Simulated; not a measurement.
# LaP: the cost of one run

Computed with an electronic-structure code (DFT, at the level named in each step, unless a step's input says otherwise).

1 further run of the same task is left out (it didn't finish). Runs told in other sessions of the task aren't counted.

## (1) Starting point

Symmetry: Fm-3m, No. 225, cubic system. The conventional cell has a = 6.025 Å, b = 6.025 Å, c = 6.025 Å, α = 90.00°, β = 90.00°, γ = 90.00°. La (site symmetry m-3m) has 6 P at 3.01 Å in its first shell of neighbours. Around P (site symmetry m-3m) lie 6 La at 3.01 Å.

Coordinates:

```cif
data_structure
_symmetry_space_group_name_H-M 'Fm-3m'
_symmetry_Int_Tables_number 225
_cell_length_a 6.0250
_cell_length_b 6.0250
_cell_length_c 6.0250
_cell_angle_alpha 90.000
_cell_angle_beta 90.000
_cell_angle_gamma 90.000
_cell_volume 218.71
loop_
_atom_site_label
_atom_site_type_symbol
_atom_site_symmetry_multiplicity
_atom_site_Wyckoff_symbol
_atom_site_fract_x
_atom_site_fract_y
_atom_site_fract_z
_atom_site_occupancy
La1 La 4 a 0.00000 0.00000 0.00000 1
P1 P 4 b 0.50000 0.00000 0.00000 1
```

The file gives the conventional cell by its symmetry; the runs use the cell typed in the input.

The cell comes from a crystallographic database entry that wasn't checked; take it as a given geometry, which may be far from equilibrium.

Atoms are numbered in the order of the input: La1, P2.

## (2) No relativity, LAPW

File input.yaml:

```yaml
crystal:
  lattice:
    - [0.0, 3.0125, 3.0125]
    - [3.0125, 0.0, 3.0125]
    - [3.0125, 3.0125, 0.0]
  atoms:
    - { symbol: La, position: [0.0, 0.0, 0.0] }
    - { symbol: P, position: [0.5, 0.5, 0.5] }
kpoints:
  mp_grid: { grid: [10, 10, 10] }
  band_path:
    path:
      - [0.0, 0.0, 0.0]
      - [0.5, 0.0, 0.5]
      - [0.625, 0.25, 0.625]
      - [0.375, 0.375, 0.75]
      - [0.0, 0.0, 0.0]
      - [0.5, 0.5, 0.5]
      - [0.5, 0.25, 0.75]
      - [0.5, 0.0, 0.5]
    npoints: 5
scf:
  occupations: { method: fermi_dirac, width: 0.03 }
hamiltonian:
  xc: pbe
  pseudopotentials:
    kind: all_electron
    lapw: { basis_error: 0.001 }
    relativity: none
output:
  forces: true
  stress: true
  eigenvalues: true
```

Started as:

```
$ dft run input.yaml --threads 1 --pin off --max-ram 2048MiB --backend cpu --events-out ev --progress --plain --runs-dir out
```

What time and memory should one allow on 1 thread of Intel Xeon Platinum 8259CL at 2.50GHz (Skylake/Cascade Lake), shared host?

About 11 s, with a peak of 0.34 GiB.
